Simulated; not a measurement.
# CsGd3Ta: from a guess to a relaxed structure, part 2 of 2

The task: take a trial cell of CsGd3Ta to zero force and stress.

DFT PBE, scalar-relativistic, plane waves, PAW.

### 4 Full relaxation

The end of the coarse run is made exact in the group found at a tolerance of 0.06 Å and reduced to its primitive cell.

input.yaml

```yaml
crystal:
  lattice:
    - [5.7755219058, 0.0, 0.0]
    - [0.0, 5.7755219058, 0.0]
    - [0.0, 0.0, 5.7755219058]
  atoms:
    - { symbol: Cs, position: [0.0, 0.0, 0.0], spin: 0.15 }
    - { symbol: Gd, position: [0.0, 0.5, 0.5], spin: 7.75 }
    - { symbol: Gd, position: [0.5, 0.0, 0.5], spin: 7.75 }
    - { symbol: Gd, position: [0.5, 0.5, 0.0], spin: 7.75 }
    - { symbol: Ta, position: [0.5, 0.5, 0.5] }
basis:
  ecutwfc: 420
kpoints:
  mp_grid: { grid: [8, 8, 8] }
hamiltonian:
  xc: pbe
scf:
  occupations: { method: gaussian, width: 0.1 }
output:
  forces: true
  stress: true
  eigenvalues: true
  populations: true
magnetization:
  spin_polarized: true
relax:
  adjacent_minimum: "off"
  f_tol: 0.01
  max_steps: 80
  cell: { stress_tol: 0.05 }
```

Launch:

```sh
$ dft run input.yaml --threads 1 --pin off --max-ram 2048MiB --backend cpu --events-out ev --progress --plain --runs-dir out
```

The program printed, cut to the lines that bear on the results:

```text
Warning: RAYON_NUM_THREADS=1 ignored (pool sized by the plan → 1); use --threads N
Gd: projections on atomic orbitals take those of the free atom [Kr 4d10] 4f7 5s2 5p6 5d1 6s2, of charge +0.00 (hamiltonian.pseudopotentials.projection_atoms); the dataset's partial waves leave at most 2.5e-4 of an orbital's norm unspanned inside its sphere
[...]
Pseudopotentials: kind: paw
Pseudopotential: Cs, paw, valence charge 9, recommended cutoff 420 eV (normal), Cs.paw
Pseudopotential: Gd, paw, valence charge 18, recommended cutoff 420 eV (normal), Gd.paw
Pseudopotential: Ta, paw, valence charge 13, recommended cutoff 420 eV (normal), Ta.paw
Functional definition: PBE
[...]
Crystal: 5 atoms, lattice volume = 192.652 Å³
Basis set: ecut = 420 eV, 3791 PW (Γ), exchange–correlation on 80×80×80 points (8 copies of the dense FFT grid, shifted against one another)
[...]
--- Relaxed structure (3 steps of the walk, 3 accepted, 1 SCFs on fresh bases) ---
  F+E_penalty+E_count = -43596.33539061 eV   max|allowed force component| = 6.968e-30 eV/Å   (the final SCF, on the basis selected at the relaxed cell)
  cell:  # Å, volume = 195.2388 Å³
    - [5.801256450307439, -6.620384183831123e-35, 0.0]
    - [3.8317981185204374e-34, 5.801256450307439, 3.209883240645393e-35]
    - [0.0, 3.209883240645393e-35, 5.801256450307439]
  atoms:
    - { symbol: Cs, position: [5.5577371072688955e-37, 5.926805586341925e-37, 6.947171384089278e-38] }
    - { symbol: Gd, position: [1.2504908490574655e-36, 0.5, 0.5] }
    - { symbol: Gd, position: [0.5, -1.1289153499334575e-37, 0.5] }
    - { symbol: Gd, position: [0.5, 0.5, 2.4315099842037842e-37] }
    - { symbol: Ta, position: [0.5, 0.5, 0.5] }
--- Löwdin populations: 5 sites ---
  site symbol       q [e]    m [muB]
     0     Cs      8.6030     0.0768
     1     Gd     17.9744     7.4434
     2     Gd     17.9744     7.4434
     3     Gd     17.9744     7.4434
     4     Ta     13.1426     0.0124
  spilling = 0.004358 (of n_electrons = 76.000000)
```

Run time: 4.6 min. Hardware: 1 thread of Arm Neoverse V1, shared host; peak memory 0.86 GiB.

The steps of the relaxation:

```csv
step,E - E(step 1) (eV/cell),largest force component (eV/Å),pressure (GPa),volume (Å³)
1,0.0000,0.0000,0.39,192.65
2,-0.0027,0.0000,0.09,194.61
3,-0.0028,0.0000,0.00,195.24
4,-0.0031,0.0000,0.00,195.24
```

Step 1 is the start. Step 4 repeats the geometry before it on a plane-wave basis chosen anew for that cell, so its energy need not be comparable with the rows above.

|  | before | after | change |
| --- | --- | --- | --- |
| a (Å) | 5.776 | 5.801 | +0.4 % |
| b (Å) | 5.776 | 5.801 | +0.4 % |
| c (Å) | 5.776 | 5.801 | +0.4 % |
| volume (Å³/atom) | 38.53 | 39.05 | +1.3 % |
| shortest distance (Å) | 2.888 | 2.901 | +0.4 % |
| space group (0.01 Å) | Pm-3m | Pm-3m | same |

Forces and stress were held to the start's 48 operations: a distortion of lower symmetry was not tested.

By site:

```tsv
atom	moment in the atom's sphere (μB)	Löwdin electrons
Cs1	0.13	8.60
Gd2	7.01	17.97
Gd3	7.01	17.97
Gd4	7.01	17.97
Ta5	0.03	13.14
```

The Löwdin counts miss 0.33 of the 76 electrons, which the atomic orbitals do not span, so they are no charges.

### 5 Variant: hubbard.sites [{species: Gd, l: f, u_eff: 1.0}], hubbard.double_counting amf, occupations.method fermi_dirac, occupations.width 0.05

input.yaml

```yaml
crystal:
  lattice:
    - [5.8012564503, 0.0, 0.0]
    - [0.0, 5.8012564503, 0.0]
    - [0.0, 0.0, 5.8012564503]
  atoms:
    - { symbol: Cs, position: [0.0, 0.0, 0.0], spin: 0.15 }
    - { symbol: Gd, position: [0.0, 0.5, 0.5], spin: 7.75 }
    - { symbol: Gd, position: [0.5, 0.0, 0.5], spin: 7.75 }
    - { symbol: Gd, position: [0.5, 0.5, 0.0], spin: 7.75 }
    - { symbol: Ta, position: [0.5, 0.5, 0.5] }
basis:
  ecutwfc: 420
kpoints:
  mp_grid: { grid: [8, 8, 8] }
hamiltonian:
  xc: pbe
  hubbard: { sites: [{ species: Gd, l: f, u_eff: 1.0 }], double_counting: amf }
scf:
  occupations: { method: fermi_dirac, width: 0.05 }
output:
  forces: true
  eigenvalues: true
  stress: true
magnetization:
  spin_polarized: true
```

Launch:

```sh
$ dft run input.yaml --threads 1 --pin off --max-ram 2048MiB --backend cpu --events-out ev --progress --plain --runs-dir out
```

The program printed:

```text
Warning: RAYON_NUM_THREADS=1 ignored (pool sized by the plan → 1); use --threads N
Cs: projections on atomic orbitals take those of the free atom [Kr 4d10] 5s2 5p6 6s1, of charge +0.00 (hamiltonian.pseudopotentials.projection_atoms); the dataset's partial waves leave at most 8.5e-6 of an orbital's norm unspanned inside its sphere
Gd: projections on atomic orbitals take those of the free atom [Kr 4d10] 4f7 5s2 5p6 5d1 6s2, of charge +0.00 (hamiltonian.pseudopotentials.projection_atoms); the dataset's partial waves leave at most 2.5e-4 of an orbital's norm unspanned inside its sphere
Ta: projections on atomic orbitals take those of the free atom [Kr 4d10 4f14] 5s2 5p6 5d3 6s2, of charge +0.00 (hamiltonian.pseudopotentials.projection_atoms); the dataset's partial waves leave at most 6.0e-5 of an orbital's norm unspanned inside its sphere
[... 10 set-up lines as earlier in the session ...]
Crystal: 5 atoms, lattice volume = 195.239 Å³
Basis set: ecut = 420 eV, 3791 PW (Γ), exchange–correlation on 80×80×80 points (8 copies of the dense FFT grid, shifted against one another)
Bands: 60, of which v1, the nominal top of the filled ones, is band 38 counted from 1 (37 counted from 0)
[... 1 set-up line as earlier in the session ...]
Space group: Pm-3m (ITA 221), of the structure as read, at distance tolerance 5.8e-5 Å
Magnetic group: BNS 221.92 (UNI 1594), of the structure as read, at distance tolerance 5.8e-5 Å
k-points: 35 of 512
[... 8 set-up lines as earlier in the session ...]
Starting moments: Σ|m| = 23.4 μB on 4 of 5 sites
[... 2 set-up lines as earlier in the session ...]
SCF iter   1: F=—  HF=-43592.110115 eV  |F-HF|=—  |Δ(HF+E_count)|=         —  Δρ=1.96e-1 (↑1.50e-1 ↓1.96e-1)  dr2=2.83e1  dr2_m=5.21e1  M=23.345 μB ∫|m|=23.599 μB  β_m=0.30  ethr=3.10e-3  ⟨swp⟩=7.2  Hψ=16260  notcnv=0  defer=6
preconditioner: auto → Kerker (q_TF=auto, 2.331 Å⁻¹)  [metal: Δε(μ)=0.013 eV  Ē_g=7.502 eV  σ=0.050 eV  W_gap=0.06  n_scr=32 (ndim 8)  ℏωp=19.0 eV  f_vac=0.000  D(μ)=4.79/eV (n_scr^D=26)]
spin=Collinear: Kerker preconditioning applied to the charge; magnetization (m = ρ↑ − ρ↓) channel mixes plain (no charge-response kernel on spin).
SCF iter   2: F=—  HF=-43593.241951 eV  |F-HF|=—  |Δ(HF+E_count)|=    1.13e0  Δρ=1.18e-1 (↑1.18e-1 ↓1.04e-1)  dr2=4.12e0  dr2_m=2.16e1  M=22.174 μB ∫|m|=22.321 μB  β_m=0.30  ethr=3.10e-3  ⟨swp⟩=3.2  Hψ=9603  notcnv=0  defer=330
SCF iter   3: F=—  HF=-43594.927267 eV  |F-HF|=—  |Δ(HF+E_count)|=    1.69e0  Δρ=1.06e-1 (↑7.77e-2 ↓1.06e-1)  dr2=4.31e0  dr2_m=1.49e1  M=23.154 μB ∫|m|=23.364 μB  β_m=0.30  ethr=3.10e-3  ⟨swp⟩=3.9  Hψ=7895  notcnv=0  defer=327
SCF iter   4: F=—  HF=-43595.332231 eV  |F-HF|=—  |Δ(HF+E_count)|=   4.05e-1  Δρ=6.71e-2 (↑5.87e-2 ↓6.71e-2)  dr2=6.31e-1  dr2_m=7.01e0  M=22.881 μB ∫|m|=23.059 μB  β_m=0.30  ethr=3.10e-3  ⟨swp⟩=2.6  Hψ=7416  notcnv=0  defer=243
SCF iter   5: F=—  HF=-43595.803754 eV  |F-HF|=—  |Δ(HF+E_count)|=   4.72e-1  Δρ=4.78e-2 (↑4.78e-2 ↓2.99e-2)  dr2=9.81e-1  dr2_m=2.64e0  M=22.171 μB ∫|m|=22.325 μB  β_m=0.30  ethr=8.30e-4  ⟨swp⟩=3.4  Hψ=9167  notcnv=0  defer=208
SCF iter   6: F=—  HF=-43596.027764 eV  |F-HF|=—  |Δ(HF+E_count)|=   2.24e-1  Δρ=3.94e-2 (↑3.50e-2 ↓3.94e-2)  dr2=6.71e-2  dr2_m=2.47e0  M=22.732 μB ∫|m|=22.915 μB  β_m=0.30  ethr=8.30e-4  ⟨swp⟩=3.4  Hψ=6273  notcnv=0  defer=208
SCF iter   7: F=—  HF=-43596.170195 eV  |F-HF|=—  |Δ(HF+E_count)|=   1.42e-1  Δρ=2.64e-2 (↑2.54e-2 ↓2.64e-2)  dr2=1.75e-2  dr2_m=1.20e0  M=22.624 μB ∫|m|=22.802 μB  β_m=0.30  ethr=8.83e-5  ⟨swp⟩=2.3  Hψ=7090  notcnv=0  defer=199
SCF iter   8: F=—  HF=-43596.249672 eV  |F-HF|=—  |Δ(HF+E_count)|=   7.95e-2  Δρ=1.83e-2 (↑1.83e-2 ↓1.82e-2)  dr2=1.93e-3  dr2_m=5.95e-1  M=22.562 μB ∫|m|=22.736 μB  β_m=0.30  ethr=2.31e-5  ⟨swp⟩=2.1  Hψ=7760  notcnv=0  defer=199
SCF iter   9: F=—  HF=-43596.296133 eV  |F-HF|=—  |Δ(HF+E_count)|=   4.65e-2  Δρ=1.54e-2 (↑1.27e-2 ↓1.54e-2)  dr2=1.77e-2  dr2_m=3.52e-1  M=22.604 μB ∫|m|=22.779 μB  β_m=0.30  ethr=2.54e-6  ⟨swp⟩=2.2  Hψ=7654  notcnv=0  defer=199
SCF iter  10: F=—  HF=-43596.321666 eV  |F-HF|=—  |Δ(HF+E_count)|=   2.55e-2  Δρ=1.16e-2 (↑8.96e-3 ↓1.16e-2)  dr2=1.75e-2  dr2_m=1.89e-1  M=22.599 μB ∫|m|=22.772 μB  β_m=0.30  ethr=2.54e-6  ⟨swp⟩=2.1  Hψ=7260  notcnv=0  defer=199
SCF iter  11: F=—  HF=-43596.333347 eV  |F-HF|=—  |Δ(HF+E_count)|=   1.17e-2  Δρ=7.56e-3 (↑6.64e-3 ↓7.56e-3)  dr2=2.35e-3  dr2_m=9.01e-2  M=22.565 μB ∫|m|=22.735 μB  β_m=0.30  ethr=2.54e-6  ⟨swp⟩=2.1  Hψ=6672  notcnv=0  defer=199
Mixer restart at iter 11: flushing history
spin-set hold released at iteration 11 (site moments contracting): the magnetisation degrees of freedom join the quasi-Newton model from the next iteration; the mixer history was flushed
SCF iter  12: F=—  HF=-43596.340648 eV  |F-HF|=—  |Δ(HF+E_count)|=   7.30e-3  Δρ=5.01e-3 (↑4.90e-3 ↓5.01e-3)  dr2=2.99e-4  dr2_m=4.39e-2  M=22.542 μB ∫|m|=22.709 μB  β_m=0.65  ethr=2.54e-6  ⟨swp⟩=2.1  Hψ=6132  notcnv=0  defer=192
SCF iter  13: F=—  HF=-43596.356660 eV  |F-HF|=—  |Δ(HF+E_count)|=   1.60e-2  Δρ=3.49e-3 (↑7.31e-4 ↓3.49e-3)  dr2=3.39e-2  dr2_m=4.04e-3  M=22.586 μB ∫|m|=22.752 μB  β_m=0.45  ethr=3.93e-7  ⟨swp⟩=3.6  Hψ=9532  notcnv=0  defer=192
SCF iter  14: F=—  HF=-43596.349518 eV  |F-HF|=—  |Δ(HF+E_count)|=   7.14e-3  Δρ=3.25e-4 (↑1.81e-4 ↓3.25e-4)  dr2=5.80e-4  dr2_m=4.84e-5  M=22.525 μB ∫|m|=22.687 μB  β_m=0.72  ethr=3.93e-7  ⟨swp⟩=3.2  Hψ=9356  notcnv=0  defer=172
SCF iter  15: F=—  HF=-43596.349518 eV  |F-HF|=—  |Δ(HF+E_count)|=   6.33e-8  Δρ=1.14e-4 (↑1.14e-4 ↓1.10e-4)  dr2=1.47e-4  dr2_m=7.38e-6  M=22.521 μB ∫|m|=22.681 μB  β_m=0.84  ethr=3.93e-7  ⟨swp⟩=2.0  Hψ=4874  notcnv=0  defer=172
SCF iter  16: F=—  HF=-43596.349530 eV  |F-HF|=—  |Δ(HF+E_count)|=   1.19e-5  Δρ=9.37e-5 (↑3.74e-5 ↓9.37e-5)  dr2=2.91e-5  dr2_m=2.89e-6  M=22.516 μB ∫|m|=22.674 μB  β_m=0.92  ethr=1.94e-7  ⟨swp⟩=2.5  Hψ=6219  notcnv=0  defer=172
SCF iter  17: F=—  HF=-43596.349532 eV  |F-HF|=—  |Δ(HF+E_count)|=   2.10e-6  Δρ=2.22e-5 (↑2.22e-5 ↓1.72e-5)  dr2=6.34e-6  dr2_m=1.89e-7  M=22.518 μB ∫|m|=22.675 μB  β_m=0.76  ethr=3.83e-8  ⟨swp⟩=2.5  Hψ=6048  notcnv=0  defer=172
SCF iter  18: F=—  HF=-43596.349531 eV  |F-HF|=—  |Δ(HF+E_count)|=   8.26e-7  Δρ=2.80e-5 (↑6.33e-6 ↓2.80e-5)  dr2=2.02e-6  dr2_m=3.50e-7  M=22.519 μB ∫|m|=22.675 μB  β_m=0.88  ethr=8.34e-9  ⟨swp⟩=2.4  Hψ=5854  notcnv=0  defer=172
SCF iter  19: F=—  HF=-43596.349531 eV  |F-HF|=—  |Δ(HF+E_count)|=   1.01e-7  Δρ=4.81e-6 (↑2.15e-6 ↓4.81e-6)  dr2=1.04e-7  dr2_m=1.17e-8  M=22.519 μB ∫|m|=22.675 μB  β_m=0.94  ethr=2.66e-9  ⟨swp⟩=2.1  Hψ=5262  notcnv=0  defer=172
SCF iter  20: F=-43596.349531 eV  HF=-43596.349531 eV  |F-HF|=1.43e-9  |Δ(HF+E_count)|=   4.02e-8  Δρ=1.31e-6 (↑8.03e-7 ↓1.31e-6)  dr2=8.44e-9  dr2_m=1.13e-9  M=22.519 μB ∫|m|=22.675 μB  ethr=1.32e-10  ⟨swp⟩=14.2  Hψ=18864  notcnv=0
SCF 1 converged in 20 iterations: F = -43596.349531 eV  dr2 = 8.44e-9
SCF converged after 20 iterations
Magnetization: 22.5188 μB (49.2594 up, 26.7406 down)
Absolute magnetization: 22.6816 μB (∫|ρ↑−ρ↓|, with the PAW one-centre terms)
Spin contamination: 0.1096 ħ² per cell (⟨S²⟩ above its minimum at these occupations)
Per-site moments (μB) at R_I (Å): [(0.12795056241363845, 1.6921194573563485), (7.008466834192833, 1.1965091428743753), (7.008466834192827, 1.1965091428743753), (7.008466834192828, 1.1965091428743753), (0.015666003150077264, 1.1965091428743753)]
Free energy (F): -43596.349531 eV
Harris-Foulkes:  -43596.349531 eV  (|F-HF|=1.43e-9)
Internal energy: -43596.299197 eV  (E = F + TS)
E sigma→0 (E₀):  -43596.324364 eV
Entropy (-TS):   -0.050335 eV (-10.067 meV/atom)
Fermi energy:    9.360891 eV
--- Per-component energies (eV) ---
  E_band       = -495.990802
  E_kinetic    = 1707.000157
  E_local      = -9435.776035  (includes V_loc(G=0)·N_el)
  E_nonlocal   = 927.908422
  E_hartree    = 3919.017474
  E_xc         = -1085.460251
  E_vxc        = -1080.197781  (∫ρ·V_xc dr)
  E_hubbard    = -0.004494  (on-site DFT+U / exact-exchange correction)
  E_vhub       = -0.008987  (the Hubbard potential's part of the band-sum identity)
  E_paw        = -32817.749174  (= ΣΔE_a)
  E_vpaw       = -452.948432  (= ΣTr[D̂ρ^β])
  E_aug_tail   = 0.000152  (compensation charges beyond the density's cutoff)
  E_ewald      = -6811.235448
  E_smearing   = -0.050335  (= −TS)
  E_closure    = -0.000000  (closes the sum)
  Σ components = -43596.349531   (vs F -43596.349531, Δ=0.00e0)
DFT+U double counting: amf (around mean field; hamiltonian.hubbard.double_counting)
--- Forces (eV/Å), atoms counted from 1 ---
  atom   1  Cs    -0.00000000     0.00000000    -0.00000000
  atom   2  Gd     0.00000000    -0.00000000    -0.00000000
  atom   3  Gd     0.00000000    -0.00000000    -0.00000000
  atom   4  Gd     0.00000000    -0.00000000     0.00000000
  atom   5  Ta     0.00000000     0.00000000    -0.00000000
  max |Σ_I F_I| component: 2.38e-28 eV/Å
--- Stress (GPa, compression-positive) ---
        0.002424      -0.000000       0.000000
        0.000000       0.002424       0.000000
        0.000000       0.000000       0.002424
  P = ⅓ Tr σ = 0.0024 GPa (0.024 kbar)
--- Band table (eV; the first three rows and the last of 70) ---
  k-point 0 ↑: bands = ["-57.8541", "-35.9311", "-35.9214", "-35.9214", "-24.4617", "-24.4617", "-24.4617", "-13.4582", "-13.4582", "-13.4582", "-13.4263", "-13.4263", "-13.4263", "-13.2095", "-13.2095", "-13.2095", "-13.1732", "-0.1009", "-0.1009", "-0.1009", "4.5795", "4.5795", "4.5795", "4.5893", "4.5893", "4.5893", "4.6800", "4.7019", "4.7043", "4.7043", "4.7043", "4.7232", "4.7232", "4.7832", "4.7832", "4.7832", "4.8013", "4.8013", "4.8013", "4.8119", "4.8119", "4.8119", "7.4606", "7.4606", "7.4606", "7.6678", "7.6678", "7.7005", "8.4667", "8.4667", "10.6609", "10.6609", "10.6609", "11.0177", "11.0177", "11.0177", "12.9465", "13.1341", "13.1341", "13.3369"]
  k-point 1 ↑: bands = ["-57.8541", "-35.9309", "-35.9220", "-35.9214", "-24.4616", "-24.4616", "-24.4586", "-13.4606", "-13.4567", "-13.4567", "-13.4271", "-13.4271", "-13.4265", "-13.2249", "-13.2105", "-13.2105", "-13.1682", "-0.1176", "-0.1024", "-0.1024", "4.5784", "4.5798", "4.5798", "4.5889", "4.5889", "4.5891", "4.6811", "4.7035", "4.7042", "4.7042", "4.7212", "4.7232", "4.7694", "4.7817", "4.7817", "4.7865", "4.7988", "4.7988", "4.8008", "4.8118", "4.8118", "4.8401", "7.4828", "7.5442", "7.5442", "7.6441", "7.7268", "7.8384", "8.4978", "8.5674", "10.5891", "10.6682", "10.6682", "10.8051", "10.8767", "10.8767", "12.6520", "13.1111", "13.1680", "13.2985"]
  k-point 2 ↑: bands = ["-57.8541", "-35.9302", "-35.9233", "-35.9214", "-24.4616", "-24.4616", "-24.4512", "-13.4655", "-13.4526", "-13.4526", "-13.4297", "-13.4297", "-13.4270", "-13.2603", "-13.2128", "-13.2128", "-13.1583", "-0.1568", "-0.1061", "-0.1061", "4.5759", "4.5806", "4.5806", "4.5876", "4.5876", "4.5887", "4.6843", "4.7019", "4.7043", "4.7043", "4.7158", "4.7232", "4.7757", "4.7765", "4.7765", "4.7839", "4.7945", "4.7945", "4.7995", "4.8117", "4.8117", "5.1032", "7.5177", "7.5391", "7.7784", "7.7784", "7.8666", "8.2237", "8.6091", "8.8763", "10.3130", "10.3130", "10.4198", "10.4210", "10.9461", "10.9461", "11.9112", "12.9768", "13.0496", "13.0496"]
  k-point 34 ↓: bands = ["-57.8522", "-32.8079", "-32.8079", "-32.8079", "-24.4347", "-24.4347", "-24.4347", "-13.1213", "-11.2082", "-11.2082", "-11.2082", "-11.1523", "-11.0580", "-11.0580", "-11.0580", "-10.9323", "-10.9323", "-0.0747", "-0.0747", "-0.0747", "7.9936", "7.9936", "7.9936", "8.4725", "8.9149", "8.9149", "8.9149", "9.4429", "9.5480", "9.5480", "9.7546", "9.7546", "9.7546", "9.8120", "9.8120", "9.8120", "9.8691", "9.8691", "9.9090", "9.9090", "9.9090", "9.9201", "9.9621", "9.9621", "9.9621", "9.9963", "10.4046", "10.4046", "10.4046", "11.2482", "11.2482", "11.2482", "11.5146", "11.5146", "11.5442", "11.5442", "11.5442", "12.1728", "12.1728", "12.6337"]
Occupation matrices written to <dir>
```

Run time: 2.1 min. Hardware: 1 thread of Arm Neoverse V1, shared host; peak memory 1.1 GiB.

```tsv
run	ending	energy change	pressure (GPa)	gap (eV)	abs. moment (μB)	force (eV/Å)	cycles	time
step 4	converged	0	0.0	0.00	22.71	0.00	-	4.6 min
variant	converged	-0.8 meV/atom (σ→0) (U changed: no physical gain or loss)	0.0	0.00	22.68	0.00	20	2.1 min
```

Changing the Hubbard U and smearing moves the energy by -0.8 meV/atom (σ→0 values). The U term adds an energy of its own, so the shift says nothing about which run is better.

### 6 Outcome

The summary covers parts 1 to 2. Changes of volume or cell count from the first structure of part 1.

```
                              quantity                                                                      value
symmetry at the end (tolerance 0.05 Å)                                                space group Pm-3m (No. 221)
                     conventional cell  a = 5.801 Å, b = 5.801 Å, c = 5.801 Å, α = 90.00°, β = 90.00°, γ = 90.00°
                                volume                                                              39.05 Å³/atom
              energy over the elements                                                              +0.67 eV/atom
                       gap on the mesh                                                               none (metal)
                          total moment                                                              22.55 μB/cell
```

In words: The space group Pm-3m (No. 221) is kept, and the volume per atom grows by 41.2 % from the first guess. The formation energy is positive, so the separate elements lie lower. No finished test with a distortion of lower symmetry is shown, so the end may be a saddle point. Spin-orbit coupling is left out for Gd, Ta. The open f shell has no Hubbard U here, which places its levels poorly. Other magnetic orders were not searched.
